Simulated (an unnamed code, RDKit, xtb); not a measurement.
**C6H6OP2: ranking a sample of isomers**

Which of a sample of isomers of C6H6OP2 is the most stable in the gas at 298.15 K, and what are its properties? The sample is small against all isomers, and the most stable one of this formula need not be in it.

The funnel: GFN2-xTB relaxations, single points with a density functional, relaxations at PBE-D3(BJ)/def2-SVP, harmonic vibrations (at GFN2-xTB), and a last energy at a higher level. All values are calculated.

## Step 1: Candidates

Isomers were taken from a list of plausible structures; this is a sample, not all of them. That gives 7 candidates.

Candidates are built by distance geometry, with a force field where one applies, in up to four conformers (letters a to d).

## Step 2: Search with GFN2-xTB

All 13 starts are relaxed the same way. One of them, c445b (taken from a list of plausible isomers, embedded by distance geometry and MMFF94), in full:

The input, start.xyz:

```xyz
15
c445b
C     -1.056706     0.096331    -0.388037
C      0.202347    -0.681048    -0.581391
C      1.110204    -0.782661     0.616345
C      1.460229     0.437922     1.351952
C      2.272678     0.591823     2.432722
C      3.304608    -1.914680     1.882731
O      0.481093    -1.204538    -1.644455
P      3.158693    -0.777155     3.271492
P      1.768936    -2.430092     1.019031
H     -0.918437     1.094622    -0.808796
H     -1.882381    -0.374704    -0.927983
H     -1.349558     0.176275     0.651705
H      0.950616     1.331002     0.922546
H      2.340942     1.575373     2.897639
H      4.212678    -2.422107     1.746522
```

Run with:

```sh
$ xtb start.xyz --gfn 2 --opt
```

The log of the run, cut to the lines that bear on the results:

```text
* xtb version 6.7.1
[...]
          :  # basis functions                  54          :
[...]
          :  # electrons                        46          :
[...]
          :  Hamiltonian                  GFN2-xTB          :
[...]
          :  net charge                          0          :
          :  unpaired electrons                  0          :
[...]
   *** convergence criteria satisfied after 13 iterations ***
[...]
   *** GEOMETRY OPTIMIZATION CONVERGED AFTER 28 ITERATIONS ***
[...]
   *** convergence criteria satisfied after 3 iterations ***
[...]
         ::                     SUMMARY                     ::
         :::::::::::::::::::::::::::::::::::::::::::::::::::::
         :: total energy             -24.943019790791 Eh    ::
         :: gradient norm              0.000576015994 Eh/a0 ::
         :: HOMO-LUMO gap              2.388999093130 eV    ::
         ::.................................................::
         :: SCC energy               -25.269717939056 Eh    ::
         :: -> isotropic ES            0.027747476496 Eh    ::
         :: -> anisotropic ES          0.001417068864 Eh    ::
         :: -> anisotropic XC          0.009689554588 Eh    ::
         :: -> dispersion             -0.015606585603 Eh    ::
         :: repulsion energy           0.326698148266 Eh    ::
         :: add. restraining           0.000000000000 Eh    ::
         :: total charge              -0.000000000000 e     ::
         :::::::::::::::::::::::::::::::::::::::::::::::::::::
[...]
        23        2.0000           -0.3931828             -10.6990 (HOMO)
        24                         -0.3053887              -8.3100 (LUMO)
[...]
     #   Z          covCN         q      C6AA      α(0)
     1   6 C        3.753    -0.133    23.111     6.855
     2   6 C        3.030     0.225    23.249     7.909
     3   6 C        2.896    -0.051    29.273     8.871
     4   6 C        3.009    -0.019    28.473     8.753
     5   6 C        2.840    -0.055    29.359     8.880
     6   6 C        2.781    -0.078    29.926     8.960
     7   8 O        0.890    -0.359    20.860     6.124
     8  15 P        2.123     0.054   176.271    25.059
     9  15 P        2.355     0.107   169.012    24.256
    10   1 H        0.925     0.062     2.177     2.307
    11   1 H        0.925     0.067     2.116     2.275
    12   1 H        0.925     0.060     2.199     2.319
    13   1 H        0.925     0.036     2.497     2.471
    14   1 H        0.927     0.038     2.480     2.463
[...]
molecular dipole:
                 x           y           z       tot (Debye)
 q only:        0.248       0.735       0.755
   full:       -0.056       1.173       0.769       3.567
molecular quadrupole (traceless):
[...]
          | TOTAL ENERGY              -24.943019790791 Eh   |
          | GRADIENT NORM               0.000576015994 Eh/α |
          | HOMO-LUMO GAP               2.388999093130 eV   |
           -------------------------------------------------
[...]
```

## Step 3: The minima found

13 of the 13 relaxations converged. 13 distinct structures remain:

| label | start | SMILES after | spin | energy (kcal/mol) |
| --- | --- | --- | --- | --- |
| c126a | drawn | C=C/P=P/c1ccco1 | singlet | 0.0 |
| c126c | drawn | C=C/P=P/c1ccco1 | singlet | 1.0 |
| c126b | drawn | C=C/P=P/c1ccco1 | singlet | 1.5 |
| c238a | drawn | CC(=O)c1pcccp1 | singlet | 2.1 |
| c445b | drawn | CC(=O)c1ccpcp1 | singlet | 3.1 |
| c445a | drawn | CC(=O)c1ccpcp1 | singlet | 3.2 |
| c936b | drawn | CC(=O)c1cpccp1 | singlet | 3.4 |
| c936a | drawn | CC(=O)c1cpccp1 | singlet | 3.8 |
| c854a | drawn | Cc1cpc(C=O)pc1 | singlet | 5.4 |
| c747b | drawn | Cc1cpcc(C=O)p1 | singlet | 7.1 |
| c747a | drawn | Cc1cpcc(C=O)p1 | singlet | 7.8 |
| c260b | drawn | Cc1pcpcc1C=O | singlet | 11.5 |
| c260a | drawn | Cc1pcpcc1C=O | singlet | 12.0 |

## Step 4: Single points on the low minima

A choice of the minima (the low ones first, few conformers of a pattern, up to a cap) and the lowest that fell apart get a single point at r2SCAN-D4/def2-SVP on the tight-binding geometry, and one at HF/STO-3G for comparison. The lowest singlets are also tried as triplets at the same geometry (label ending in t). The first, c126a:

The input, input.yaml:

```yaml
crystal:
  periodic: [false, false, false]
  atoms:
    - {symbol: C, position_ang: [-4.642486, 1.075353, -2.653479]}
    - {symbol: C, position_ang: [-3.996857, 0.710184, -1.549962]}
    - {symbol: C, position_ang: [-0.343989, 0.619172, 0.871497]}
    - {symbol: C, position_ang: [0.663616, 1.279210, 0.205383]}
    - {symbol: C, position_ang: [1.795821, 1.209616, 1.037945]}
    - {symbol: C, position_ang: [1.407118, 0.517238, 2.148097]}
    - {symbol: O, position_ang: [0.123437, 0.158392, 2.057060]}
    - {symbol: P, position_ang: [-2.262806, 1.125672, -1.287745]}
    - {symbol: P, position_ang: [-2.058492, 0.245809, 0.544898]}
    - {symbol: H, position_ang: [-5.679228, 0.830235, -2.819371]}
    - {symbol: H, position_ang: [-4.150076, 1.631774, -3.434564]}
    - {symbol: H, position_ang: [-4.508797, 0.150779, -0.776278]}
    - {symbol: H, position_ang: [0.585787, 1.747422, -0.755171]}
    - {symbol: H, position_ang: [2.766520, 1.617215, 0.841615]}
    - {symbol: H, position_ang: [1.937554, 0.229884, 3.034677]}
basis:
  gaussian:
    orbitals: def2-SVP
hamiltonian:
  xc: r2scan
  dispersion: d4
scf:
  lower_state_search: "off"
```

Run with:

```sh
$ dft run input.yaml --threads 2 --pin off --max-ram 5220MiB --events-out events.jsonl --progress --plain --runs-dir runs
```

The log of the run, cut to the lines that bear on the results:

```text
Warning: RAYON_NUM_THREADS=2 ignored (pool sized by the plan → 2); use --threads N
Functional definition: r2SCAN
  name "r2SCAN"
[...]
1853 factors; their error is unknown
[...]
mean field -26924.42243709 eV, -989.4542745342 hartree, gradient 5.2e-6 eV, S^2 0.000000; 0 other end points of the search recorded, 0 dependent functions left out
reference -26924.42244904 eV, -989.4542749734 hartree; 40, 40 occupied and 124, 124 virtual orbitals, 1853 factors
Total energy: -26924.55001033 eV, -989.4589627641 hartree
Checks for a lower state left out: stability, starts, cluster_reference, orbital_swaps, neighbouring_geometries, increment
```

It took 4.2 s on 2 threads of Intel Xeon at 2.70GHz, shared host.

Relative energies in kcal/mol, each column from its lowest structure that stays in one piece:

| label | SMILES | spin | GFN2-xTB | HF/STO-3G | r2SCAN-D4/def2-SVP |
| --- | --- | --- | --- | --- | --- |
| c445a | CC(=O)c1ccpcp1 | singlet | 3.2 | 1.2 | 0.0 |
| c936a | CC(=O)c1cpccp1 | singlet | 3.8 | 0.0 | 3.1 |
| c445b | CC(=O)c1ccpcp1 | singlet | 3.1 | 4.3 | 3.1 |
| c238a | CC(=O)c1pcccp1 | singlet | 2.1 | 4.5 | 3.2 |
| c936b | CC(=O)c1cpccp1 | singlet | 3.4 | 2.7 | 5.6 |
| c854a | Cc1cpc(C=O)pc1 | singlet | 5.4 | 5.6 | 5.8 |
| c260b | Cc1pcpcc1C=O | singlet | 11.5 | 8.7 | 6.6 |
| c747a | Cc1cpcc(C=O)p1 | singlet | 7.8 | 3.6 | 6.9 |
| c260a | Cc1pcpcc1C=O | singlet | 12.0 | 8.2 | 7.6 |
| c747b | Cc1cpcc(C=O)p1 | singlet | 7.1 | 5.2 | 9.0 |
| c126a | C=C/P=P/c1ccco1 | singlet | 0.0 | 26.1 | 24.6 |
| c126c | C=C/P=P/c1ccco1 | singlet | 1.0 | 27.5 | 28.5 |
| c936at | CC(=O)c1cpccp1 | triplet | – | – | 59.3 |
| c445at | CC(=O)c1ccpcp1 | triplet | – | – | 60.0 |

Measured from c445a, GFN2-xTB misplaces c126c by 31 kcal/mol against r2SCAN-D4/def2-SVP, so minima dropped on its energies alone could hide the lowest isomer.

## Step 5: Relaxing the best candidates

6 candidates are relaxed at PBE-D3(BJ)/def2-SVP (chosen among the lowest in one piece, one conformer a pattern). The first, c445a:

The input, input.yaml:

```yaml
crystal:
  periodic: [false, false, false]
  atoms:
    - symbol: C
      position_ang: [0.690742, 1.849218, 0.905013]
    - symbol: C
      position_ang: [-0.162535, 0.637791, 0.626389]
    - symbol: C
      position_ang: [0.433170, -0.405126, -0.248388]
    - symbol: C
      position_ang: [-0.385825, -1.494748, -0.541177]
    - symbol: C
      position_ang: [-0.096618, -2.589921, -1.319694]
    - symbol: C
      position_ang: [2.368155, -1.575854, -1.769122]
    - symbol: O
      position_ang: [-1.275522, 0.516602, 1.090178]
    - symbol: P
      position_ang: [1.382045, -2.940760, -2.163205]
    - symbol: P
      position_ang: [2.074230, -0.170726, -0.810234]
    - symbol: H
      position_ang: [0.139671, 2.542207, 1.536069]
    - symbol: H
      position_ang: [1.607717, 1.549800, 1.410261]
    - symbol: H
      position_ang: [0.958473, 2.340853, -0.028779]
    - symbol: H
      position_ang: [-1.371183, -1.446514, -0.087364]
    - symbol: H
      position_ang: [-0.873456, -3.337504, -1.432051]
    - symbol: H
      position_ang: [3.362816, -1.601161, -2.208035]
basis:
  gaussian:
    orbitals: def2-SVP
hamiltonian:
  xc: pbe
  dispersion: d3bj
scf:
  lower_state_search: off
relax:
  f_tol: 0.006
```

Run with:

```sh
$ dft run input.yaml --threads 2 --pin off --max-ram 5220MiB --events-out events.jsonl --progress --plain --runs-dir runs
```

The log of the run, cut to the lines that bear on the results:

```text
Warning: RAYON_NUM_THREADS=2 ignored (pool sized by the plan → 2); use --threads N
[...]
Functional definition: PBE
  name "PBE"
[...]
1853 factors; their error is unknown
[...]
mean field -26912.84714032 eV, -989.0288902239 hartree, gradient 5.5e-6 eV, S^2 0.000000; 0 other end points of the search recorded, 0 dependent functions left out
[...]
reference -26912.84717884 eV, -989.0288916394 hartree; 40, 40 occupied and 124, 124 virtual orbitals, 1853 factors
relax step   1: F+E_penalty+E_count = -26913.38890839 eV  Δ(F+E_penalty+E_count) = +0.000e0 eV  max|allowed force component| = 1.153e0 eV/Å  Δτ_max = 0.0000 Å  (24 SCF iters, accepted)
[...]
relax step   3: F+E_penalty+E_count = -26913.50516054 eV  Δ(F+E_penalty+E_count) = -9.894e-3 eV  max|allowed force component| = 1.303e-1 eV/Å  Δτ_max = 0.0221 Å  (24 SCF iters, accepted)
[...]
Atom 6 at    -1.300715     0.544313     1.041078 Å, force     0.000076     0.000714     0.000254 eV/Å
Atom 7 at     1.388807    -2.998647    -2.179528 Å, force     0.000533    -0.000527    -0.001062 eV/Å
Atom 8 at     2.099842    -0.184133    -0.860962 Å, force    -0.000058    -0.000067    -0.000186 eV/Å
Atom 9 at     0.083801     2.557342     1.601699 Å, force    -0.000427    -0.000379     0.000494 eV/Å
Atom 10 at     1.614780     1.597997     1.465666 Å, force    -0.000232    -0.000259     0.000791 eV/Å
Atom 11 at     0.977087     2.429729     0.031137 Å, force     0.000151    -0.000149    -0.000044 eV/Å
Atom 12 at    -1.386983    -1.436656    -0.069234 Å, force    -0.000608    -0.000231    -0.000739 eV/Å
Atom 13 at    -0.888369    -3.390000    -1.416746 Å, force     0.000333    -0.000293    -0.000298 eV/Å
Atom 14 at     3.395263    -1.647627    -2.269274 Å, force    -0.000223    -0.000559    -0.000876 eV/Å
Dipole moment:     0.259816    -0.005846    -0.118097 e Å
Checks for a lower state left out: stability, starts, cluster_reference, orbital_swaps, neighbouring_geometries, increment
```

Wall time 30 s (2 threads of Intel Xeon at 2.70GHz, shared host).

Energy change by step (eV): 0.0000, -0.1064, -0.1163, -0.1164, -0.1165, -0.1170, -0.1171, -0.1171, -0.1171.

After the run. Bond lengths: C1–C2 1.516 Å, C2–C3 1.519 Å, C3–C4 1.410 Å, C4–C5 1.397 Å, C2–O7 1.226 Å, C5–P8 1.754 Å, C6–P8 1.745 Å, C3–P9 1.767 Å, C6–P9 1.743 Å, C1–H10 1.105 Å, C1–H11 1.109 Å, C1–H12 1.110 Å, C4–H13 1.106 Å, C5–H14 1.104 Å, C6–H15 1.107 Å. Some angles: C1–C2–C3 118.6°, C1–C2–O7 121.1°, C3–C2–O7 120.3°, C2–C3–C4 115.2°, C2–C3–P9 118.7°, C4–C3–P9 126.2°, C3–C4–C5 127.5°, C4–C5–P8 128.4°, C5–P8–C6 102.3°, P8–C6–P9 132.2°.

## Step 6: After refinement

| label | spin | r2SCAN-D4/def2-SVP (kcal/mol) | PBE-D3(BJ)/def2-SVP, relaxed (kcal/mol) | time |
| --- | --- | --- | --- | --- |
| c445a | singlet | 0.0 | 0.0 | 30 s |
| c238a | singlet | 3.2 | 2.3 | 18 s |
| c936a | singlet | 3.1 | 2.6 | 37 s |
| c854a | singlet | 5.8 | 4.9 | 84 s |
| c747a | singlet | 6.9 | 6.3 | 47 s |
| c260b | singlet | 6.6 | 6.3 | 25 s |

c445a: Bond lengths: C1–C2 1.516 Å, C2–C3 1.519 Å, C3–C4 1.410 Å, C4–C5 1.397 Å, C2–O7 1.226 Å, C5–P8 1.754 Å, C6–P8 1.745 Å, C3–P9 1.767 Å, C6–P9 1.743 Å, C1–H10 1.105 Å, C1–H11 1.109 Å, C1–H12 1.110 Å, C4–H13 1.106 Å, C5–H14 1.104 Å, C6–H15 1.107 Å. Some angles: C1–C2–C3 118.6°, C1–C2–O7 121.1°, C3–C2–O7 120.3°, C2–C3–C4 115.2°, C2–C3–P9 118.7°, C4–C3–P9 126.2°, C3–C4–C5 127.5°, C4–C5–P8 128.4°, C5–P8–C6 102.3°, P8–C6–P9 132.2°.

c238a: Bond lengths: C1–C2 1.518 Å, C2–C3 1.517 Å, C4–C5 1.403 Å, C5–C6 1.400 Å, C2–O7 1.227 Å, C3–P8 1.771 Å, C4–P8 1.749 Å, C3–P9 1.760 Å, C6–P9 1.749 Å, C1–H10 1.105 Å, C1–H11 1.109 Å, C1–H12 1.109 Å, C4–H13 1.104 Å, C5–H14 1.105 Å, C6–H15 1.104 Å. Some angles: C1–C2–C3 119.0°, C1–C2–O7 121.0°, C3–C2–O7 120.0°, C2–C3–P8 112.3°, C2–C3–P9 118.0°, P8–C3–P9 129.8°, C4–C5–C6 125.5°, C5–C4–P8 129.5°, C5–C6–P9 128.2°, C3–P8–C4 102.8°. A long bond or contact: O7–P8 2.860 Å.

c936a: Bond lengths: C1–C2 1.516 Å, C2–C3 1.528 Å, C3–C4 1.402 Å, C5–C6 1.394 Å, C2–O7 1.224 Å, C4–P8 1.748 Å, C5–P8 1.760 Å, C3–P9 1.769 Å, C6–P9 1.754 Å, C1–H10 1.110 Å, C1–H11 1.109 Å, C1–H12 1.105 Å, C4–H13 1.108 Å, C5–H14 1.106 Å, C6–H15 1.106 Å. Some angles: C1–C2–C3 118.6°, C1–C2–O7 121.2°, C3–C2–O7 120.2°, C2–C3–C4 115.2°, C2–C3–P9 118.2°, C4–C3–P9 126.7°, C3–C4–P8 130.7°, C5–C6–P9 129.2°, C6–C5–P8 128.5°, C4–P8–C5 102.0°. A long bond or contact: P8–P9 3.599 Å.

c854a: Bond lengths: C1–C2 1.513 Å, C2–C3 1.407 Å, C4–C5 1.492 Å, C2–C6 1.414 Å, C5–O7 1.220 Å, C3–P8 1.746 Å, C4–P8 1.756 Å, C4–P9 1.767 Å, C6–P9 1.742 Å, C1–H10 1.110 Å, C1–H11 1.109 Å, C1–H12 1.106 Å, C3–H13 1.105 Å, C5–H14 1.133 Å, C6–H15 1.106 Å. Some angles: C1–C2–C3 119.2°, C1–C2–C6 117.9°, C3–C2–C6 122.9°, C2–C3–P8 129.7°, C4–C5–O7 124.9°, C5–C4–P8 114.6°, C5–C4–P9 115.4°, P8–C4–P9 130.0°, C2–C6–P9 131.0°, C3–P8–C4 103.8°. A long bond or contact: O7–P9 3.008 Å.

## Step 7: Harmonic analysis of the finalists

The lowest few in one piece go on as finalists (c260b drops out). In this search the thermal terms come from GFN2-xTB at its own nearest minimum. The first, c445a:

The input, start.xyz:

```xyz
15
c445a
C      0.675497     1.888563     0.951620
C     -0.158589     0.668231     0.613327
C      0.449211    -0.405912    -0.271885
C     -0.390185    -1.506011    -0.543177
C     -0.095121    -2.627997    -1.320666
C      2.387555    -1.615034    -1.813195
O     -1.300715     0.544313     1.041078
P      1.388807    -2.998647    -2.179528
P      2.099842    -0.184133    -0.860962
H      0.083801     2.557342     1.601699
H      1.614780     1.597997     1.465666
H      0.977087     2.429729     0.031137
H     -1.386983    -1.436656    -0.069234
H     -0.888369    -3.390000    -1.416746
H      3.395263    -1.647627    -2.269274
```

Run with:

```sh
$ xtb start.xyz --gfn 2 --ohess tight
```

The log of the run, cut to the lines that bear on the results:

```text
* xtb version 6.7.1
[...]
          :  # basis functions                  54          :
[...]
          :  # electrons                        46          :
[...]
          :  Hamiltonian                  GFN2-xTB          :
[...]
          :  net charge                          0          :
          :  unpaired electrons                  0          :
[...]
   *** convergence criteria satisfied after 13 iterations ***
[...]
   *** GEOMETRY OPTIMIZATION CONVERGED AFTER 6 ITERATIONS ***
[...]
   *** convergence criteria satisfied after 3 iterations ***
[...]
         ::                     SUMMARY                     ::
         :::::::::::::::::::::::::::::::::::::::::::::::::::::
         :: total energy             -24.942760521914 Eh    ::
         :: gradient norm              0.000165011366 Eh/a0 ::
         :: HOMO-LUMO gap              2.352038364465 eV    ::
         ::.................................................::
         :: SCC energy               -25.269546436779 Eh    ::
         :: -> isotropic ES            0.029264148968 Eh    ::
         :: -> anisotropic ES         -0.001792667718 Eh    ::
         :: -> anisotropic XC          0.010089867528 Eh    ::
         :: -> dispersion             -0.015619898822 Eh    ::
         :: repulsion energy           0.326785914864 Eh    ::
         :: add. restraining           0.000000000000 Eh    ::
         :: total charge              -0.000000000000 e     ::
         :::::::::::::::::::::::::::::::::::::::::::::::::::::
[...]
        23        2.0000           -0.3943557             -10.7310 (HOMO)
        24                         -0.3079199              -8.3789 (LUMO)
[...]
molecular dipole:
                 x           y           z       tot (Debye)
 q only:        1.061      -0.157      -0.555
   full:        0.901      -0.132      -0.472       2.607
molecular quadrupole (traceless):
[...]
          | TOTAL ENERGY              -24.942760521916 Eh   |
          | TOTAL ENTHALPY            -24.830497863261 Eh   |
          | TOTAL FREE ENERGY         -24.875680145118 Eh   |
          | GRADIENT NORM               0.000165061436 Eh/α |
[...]
```

## Step 8: Thermal terms of the finalists

As xtb prints them, at 298.15 K, with its own treatment of low modes:

| label | SMILES | spin | lowest mode (cm⁻¹) | zero-point (kcal/mol) | G − E (kcal/mol) |
| --- | --- | --- | --- | --- | --- |
| c445a | CC(=O)c1ccpcp1 | singlet | 33 | 64.0 | 42.1 |
| c238a | CC(=O)c1pcccp1 | singlet | 38 | 64.1 | 42.0 |
| c936a | CC(=O)c1cpccp1 | singlet | 17 | 63.9 | 41.8 |
| c854a | Cc1cpc(C=O)pc1 | singlet | 27 | 63.8 | 41.5 |
| c747a | Cc1cpcc(C=O)p1 | singlet | 57 | 63.6 | 41.2 |

## Step 9: Energies at the top level

Single points at CCSD(T)/def2-SVP + MP2/def2-TZVPP - MP2/def2-SVP on the refined geometries decide the order.

c445a, CCSD(T)/def2-SVP:

The input, input.yaml:

```yaml
crystal:
  periodic: [false, false, false]
  atoms:
    - {symbol: C, position_ang: [0.675497, 1.888563, 0.951620]}
    - {symbol: C, position_ang: [-0.158589, 0.668231, 0.613327]}
    - {symbol: C, position_ang: [0.449211, -0.405912, -0.271885]}
    - {symbol: C, position_ang: [-0.390185, -1.506011, -0.543177]}
    - {symbol: C, position_ang: [-0.095121, -2.627997, -1.320666]}
    - {symbol: C, position_ang: [2.387555, -1.615034, -1.813195]}
    - {symbol: O, position_ang: [-1.300715, 0.544313, 1.041078]}
    - {symbol: P, position_ang: [1.388807, -2.998647, -2.179528]}
    - {symbol: P, position_ang: [2.099842, -0.184133, -0.860962]}
    - {symbol: H, position_ang: [0.083801, 2.557342, 1.601699]}
    - {symbol: H, position_ang: [1.614780, 1.597997, 1.465666]}
    - {symbol: H, position_ang: [0.977087, 2.429729, 0.031137]}
    - {symbol: H, position_ang: [-1.386983, -1.436656, -0.069234]}
    - {symbol: H, position_ang: [-0.888369, -3.390000, -1.416746]}
    - {symbol: H, position_ang: [3.395263, -1.647627, -2.269274]}
basis:
  gaussian: {orbitals: def2-SVP}
correlation: {method: ccsd_t, frozen_orbitals: {H: 0, C: 1, P: 5, O: 1}}
```

Run with:

```sh
$ dft run input.yaml --threads 2 --pin off --max-ram 5220MiB --events-out events.jsonl --progress --plain --runs-dir runs
```

The log of the run, cut to the lines that bear on the results:

```text
Warning: RAYON_NUM_THREADS=2 ignored (pool sized by the plan → 2); use --threads N
Functional definition: HF
  name "HF"
[...]
1636 factors; integrals over basis functions are off by at most 1.2e-3 eV
[...]
mean field -26845.58120427 eV, -986.5569126685 hartree, gradient 2.9e-6 eV, S^2 0.000000; 0 other end points of the search recorded, 0 dependent functions left out; unrestricted orbitals would lower it
17 core orbitals not correlated: weight in the atoms' cores, before any rotation towards them, 1.000 or more for the frozen orbitals, at most 0.000 for the correlated occupied ones
reference -26845.58120427 eV, -986.5569126685 hartree; 23, 23 occupied and 124, 124 virtual orbitals, 1636 factors
second order -32.70695103 eV of doubles, -0.00000000 eV of singles
cycle   1  -32.76853310 eV  change   -6.2e-2 eV  update   1.7e-1
[...]
cycle  12  -34.12405974 eV  change   -1.3e-5 eV  update   9.1e-6
perturbative correction -1.61532855 eV, -0.0593622293 hartree
Total energy: -26881.32059256 eV, -987.8703109630 hartree
```

It took 1.7 min on 2 threads of Intel Xeon at 2.70GHz, shared host; peak memory 1.7 GiB.

(Part 1 of 2 ends here.)
